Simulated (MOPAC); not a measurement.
# C2H7In (SMILES [CH3][InH][CH3]): PM6

Aim: the adiabatic ionisation energy of C2H7In at PM6, from 2 runs. 

The results are computed with MOPAC 23.2.5.

9 further runs of the same task are left out: 1 that didn't finish, 8 set aside as unsound or not needed.

## (1) Starting point

C2H7In has 10 atoms, charge 0, and is taken as a singlet. SMILES: `[CH3][InH][CH3]`. All atoms were displaced at random from a relaxed shape. The run starts from this shape.

Bond lengths: C1–In2 2.161 Å, In2–C3 2.166 Å, C1–H4 1.079 Å, C1–H5 1.089 Å, C1–H6 1.108 Å, In2–H7 1.729 Å, C3–H8 1.077 Å, C3–H9 1.102 Å, C3–H10 1.089 Å. Some angles: C1–In2–C3 118.4°, C1–In2–H7 120.9°, C3–In2–H7 120.7°, In2–C1–H4 109.2°, In2–C1–H5 109.6°, In2–C1–H6 111.6°, In2–C3–H8 112.1°, In2–C3–H9 110.6°, In2–C3–H10 110.9°, H4–C1–H5 108.9°.

## (2) A structure relaxation at PM6

Input file calc.mop:

```
PM6 MULLIK GRADIENTS GNORM=0.02 CYCLES=300 DISP THREADS=1 AUX(PRECISION=6)
PM6 optimise
[CH3][InH][CH3]
C     -1.226551 +1     1.113512 +1    -0.877188 +1
In     0.687358 +1     0.468573 +1    -0.108011 +1
C      0.790836 +1    -1.424226 +1     0.939577 +1
H     -1.577830 +1     0.395282 +1    -1.601876 +1
H     -1.946466 +1     1.174117 +1    -0.062011 +1
H     -1.159673 +1     2.111131 +1    -1.353999 +1
H      2.104554 +1     1.433485 +1    -0.329061 +1
H      1.792331 +1    -1.653635 +1     1.263021 +1
H      0.443662 +1    -2.245084 +1     0.291358 +1
H      0.139451 +1    -1.421861 +1     1.812009 +1
```

Run with:

```bash
$ mopac calc.mop
```

calc.out:

```text
MOPAC v23.2.5
PM6 CALCULATION RESULTS
[...]
 *  GNORM      - EXIT WHEN GRADIENT NORM DROPS BELOW 0.020
[...]
           Empirical Formula: C2 H7 In  =    10 atoms
      MOLECULAR POINT GROUP   :   C2v
[...]
 CYCLE:     1 TIME:   0.004 TIME LEFT:  2.00D  GRAD.:   119.087 HEAT:  46.45044
[...]
 CYCLE:    39 TIME:   0.000 TIME LEFT:  2.00D  GRAD.:     0.020 HEAT:  41.37593
[...]
     SCF FIELD WAS ACHIEVED
[...]
                              SUM =         41.37593 KCAL/MOL = FINAL HEAT OF FORMATION
          TOTAL ENERGY            =       -393.09569 EV
          ELECTRONIC ENERGY       =      -1179.19671 EV
          CORE-CORE REPULSION     =        786.10103 EV
          COSMO AREA              =        116.53 SQUARE ANGSTROMS
          COSMO VOLUME            =        100.45 CUBIC ANGSTROMS
          GRADIENT NORM           =          0.01963          =       0.00621 PER ATOM
          IONIZATION POTENTIAL    =         10.577791 EV
          HOMO LUMO ENERGIES (EV) =        -10.578  2.029
          NO. OF FILLED LEVELS    =          9
          MOLECULAR WEIGHT        =        145.8973         POINT GROUP:  C2v
[...]
                             CARTESIAN COORDINATES
   1    C       -1.215310926     1.066258616    -0.845792495
   2   In        0.698452496     0.472629038    -0.108617931
   3    C        0.740345108    -1.401603631     0.913059506
   4    H       -1.559102261     0.331349945    -1.560995204
   5    H       -1.911456366     1.114979224    -0.019469925
   6    H       -1.141988260     2.033849065    -1.321188969
   7    H        2.202099492     1.501214466    -0.338100550
   8    H        1.746862537    -1.619601594     1.240185215
   9    H        0.397063404    -2.176177896     0.240785745
  10    H        0.079632175    -1.350441413     1.767863377
           Empirical Formula: C2 H7 In  =    10 atoms
[...]
              NET ATOMIC CHARGES AND DIPOLE CONTRIBUTIONS
  ATOM NO.   TYPE          CHARGE      No. of ELECS.   s-Pop       p-Pop
    1          C          -0.702005        4.7020     1.10648     3.59553
    2         In           0.389800        2.6102     1.05539     1.55481
    3          C          -0.701965        4.7020     1.10648     3.59549
    4          H           0.159548        0.8405     0.84045
    5          H           0.159641        0.8404     0.84036
    6          H           0.159367        0.8406     0.84063
    7          H           0.057050        0.9429     0.94295
    8          H           0.159374        0.8406     0.84063
    9          H           0.159614        0.8404     0.84039
   10          H           0.159575        0.8404     0.84043
 DIPOLE           X         Y         Z       TOTAL
 POINT-CHG.     1.681     1.149    -0.256     2.052
 HYBRID        -1.015    -0.695     0.154     1.240
 SUM            0.665     0.455    -0.102     0.812
[...]
 * JOB ENDED NORMALLY *
[...]
```

It took 0.1 s on 1 thread of Arm Neoverse N1, shared host.

The path in brief:

| step | energy from the first frame kept (eV) | largest force (eV/Å) |
| --- | --- | --- |
| 0 | 0.0000 | 3.7946 |
| 2 | -0.1388 | 1.3083 |
| 4 | -0.1838 | 1.0966 |
| 6 | -0.2063 | 0.3318 |
| 8 | -0.2113 | 0.1663 |
| 10 | -0.2146 | 0.0941 |
| 12 | -0.2161 | 0.0632 |
| 14 | -0.2168 | 0.0748 |
| 16 | -0.2176 | 0.0445 |
| 18 | -0.2185 | 0.0538 |
| 20 | -0.2192 | 0.0454 |
| 22 | -0.2198 | 0.0346 |
| 24 | -0.2200 | 0.0175 |
| 26 | -0.2200 | 0.0097 |
| 28 | -0.2200 | 0.0040 |
| 30 | -0.2200 | 0.0027 |
| 32 | -0.2201 | 0.0028 |
| 34 | -0.2201 | 0.0021 |
| 36 | -0.2201 | 0.0005 |
| 38 | -0.2201 | 0.0004 |

After the run. Bond lengths: C1–In2 2.135 Å, In2–C3 2.135 Å, C1–H4 1.082 Å, C1–H5 1.082 Å, C1–H6 1.081 Å, In2–H7 1.836 Å, C3–H8 1.081 Å, C3–H9 1.082 Å, C3–H10 1.082 Å. Some angles: C1–In2–C3 115.3°, C1–In2–H7 122.4°, C3–In2–H7 122.4°, In2–C1–H4 108.9°, In2–C1–H5 109.0°, In2–C1–H6 109.9°, In2–C3–H8 109.9°, In2–C3–H9 109.0°, In2–C3–H10 108.9°, H4–C1–H5 109.3°.

## (3) The doublet cation: a geometry optimisation at PM6

Input file mol.mop:

```
CYCLES=300 UHF GNORM=0.05 DISP DOUBLET CHARGE=1 PM6 AUX(PRECISION=9) THREADS=1
C2H7In charge 1

C     -1.215311 +1     1.066259 +1    -0.845792 +1
In     0.698452 +1     0.472629 +1    -0.108618 +1
C      0.740345 +1    -1.401604 +1     0.913060 +1
H     -1.559102 +1     0.331350 +1    -1.560995 +1
H     -1.911456 +1     1.114979 +1    -0.019470 +1
H     -1.141988 +1     2.033849 +1    -1.321189 +1
H      2.202099 +1     1.501214 +1    -0.338101 +1
H      1.746863 +1    -1.619602 +1     1.240185 +1
H      0.397063 +1    -2.176178 +1     0.240786 +1
H      0.079632 +1    -1.350441 +1     1.767863 +1
```

Run with:

```bash
$ mopac mol.mop
```

mol.out, shortened:

```text
MOPAC v23.2.5
PM6 CALCULATION RESULTS
[...]
 *  GNORM      - EXIT WHEN GRADIENT NORM DROPS BELOW 0.050
[...]
           Empirical Formula: C2 H7 In  =    10 atoms
      MOLECULAR POINT GROUP   :   C2v
[...]
 CYCLE:     1 TIME:   0.004 TIME LEFT:  2.00D  GRAD.:   141.619 HEAT:  278.1347
[...]
 CYCLE:    63 TIME:   0.000 TIME LEFT:  2.00D  GRAD.:     0.040 HEAT:  247.9452
[...]
     SCF FIELD WAS ACHIEVED
[...]
                              SUM =        247.94515 KCAL/MOL = FINAL HEAT OF FORMATION
          TOTAL ENERGY            =       -384.13800 EV
          ELECTRONIC ENERGY       =      -1139.45772 EV
          CORE-CORE REPULSION     =        755.31973 EV
          COSMO AREA              =        121.65 SQUARE ANGSTROMS
          COSMO VOLUME            =        105.31 CUBIC ANGSTROMS
          GRADIENT NORM           =          0.03978          =       0.01258 PER ATOM
          IONIZATION POTENTIAL    =         16.109438 EV
          ALPHA SOMO LUMO (EV)    =        -16.109 -5.409
          BETA  SOMO LUMO (EV)    =        -17.425 -5.826
          NO. OF ALPHA ELECTRONS  =          9
          NO. OF BETA  ELECTRONS  =          8
          MOLECULAR WEIGHT        =        145.8973         POINT GROUP:  C2
[...]
                             CARTESIAN COORDINATES
[...]
              NET ATOMIC CHARGES AND DIPOLE CONTRIBUTIONS
  ATOM NO.   TYPE          CHARGE      No. of ELECS.   s-Pop       p-Pop
    1          C          -0.486230        4.4862     1.11709     3.36914
    2         In           0.716055        2.2839     1.22959     1.05436
    3          C          -0.486240        4.4862     1.11708     3.36916
    4          H           0.200459        0.7995     0.79954
    5          H           0.200691        0.7993     0.79931
    6          H           0.198816        0.8012     0.80118
    7          H           0.056488        0.9435     0.94351
    8          H           0.198799        0.8012     0.80120
    9          H           0.200647        0.7994     0.79935
   10          H           0.200515        0.7995     0.79948
 DIPOLE           X         Y         Z       TOTAL
 POINT-CHG.     0.351     0.242    -0.050     0.429
 HYBRID         0.025     0.017    -0.004     0.031
 SUM            0.376     0.260    -0.054     0.460
[...]
                    (S**2)  =    0.753831
[...]
 * JOB ENDED NORMALLY *
[...]
```

Wall time 0.18 s (1 thread of Arm Neoverse N1, shared host).

Step by step:

| step | energy from the first frame kept (eV) | largest force (eV/Å) |
| --- | --- | --- |
| 0 | 0.0000 | 4.6587 |
| 3 | -0.6010 | 2.1637 |
| 6 | -0.7562 | 0.8565 |
| 9 | -0.8433 | 0.3820 |
| 12 | -0.9635 | 0.6503 |
| 15 | -1.1607 | 0.8902 |
| 18 | -1.2710 | 0.3003 |
| 21 | -1.2994 | 0.1691 |
| 24 | -1.3064 | 0.0779 |
| 27 | -1.3079 | 0.0292 |
| 30 | -1.3084 | 0.0302 |
| 33 | -1.3087 | 0.0224 |
| 36 | -1.3088 | 0.0194 |
| 39 | -1.3090 | 0.0071 |
| 42 | -1.3090 | 0.0040 |
| 45 | -1.3090 | 0.0034 |
| 48 | -1.3090 | 0.0029 |
| 51 | -1.3090 | 0.0035 |
| 54 | -1.3091 | 0.0055 |
| 57 | -1.3091 | 0.0035 |
| 60 | -1.3091 | 0.0013 |
| 62 | -1.3091 | 0.0011 |

After the run. Bond lengths: C1–In2 2.143 Å, In2–C3 2.143 Å, C1–H4 1.092 Å, C1–H5 1.092 Å, C1–H6 1.091 Å, C3–H8 1.091 Å, C3–H9 1.092 Å, C3–H10 1.092 Å. Some angles: C1–In2–C3 175.0°, In2–C1–H4 108.8°, In2–C1–H5 108.7°, In2–C1–H6 109.7°, In2–C3–H8 109.7°, In2–C3–H9 108.8°, In2–C3–H10 108.8°, H4–C1–H5 109.9°, H4–C1–H6 109.9°, H5–C1–H6 109.8°.

## (4) Results

At PM6:

| quantity | value |
| --- | --- |
| run 1, PM6: total energy at the end | -14.44600 Eh |
| run 1, PM6: dipole moment | 0.81 D |
| run 1, PM6: HOMO energy | -10.58 eV |
| run 1, PM6: LUMO energy | 2.03 eV |
| run 1, PM6: HOMO–LUMO gap | 12.61 eV |
| run 1, PM6: heat of formation | 41.4 kcal/mol |
| doublet cation: total energy at the end | -14.11681 Eh |
| doublet cation: HOMO energy (over α and β) | -16.11 eV |
| doublet cation: LUMO energy (over α and β) | -5.83 eV |
| doublet cation: heat of formation | 247.9 kcal/mol |
| doublet cation: ⟨S²⟩ | 0.754 |
| adiabatic ionisation energy (to the doublet cation, no zero-point term) | 8.958 eV |

What this shows: The adiabatic ionisation energy (to the doublet cation, no zero-point term) is 8.96 eV (207 kcal/mol). The second species lost a bond as it relaxed, so this leads to another structure. The optimisation (run 1, PM6) took 38 steps and changed the energy by -0.220 eV. The optimisation (doublet cation) took 62 steps and changed the energy by -1.309 eV.
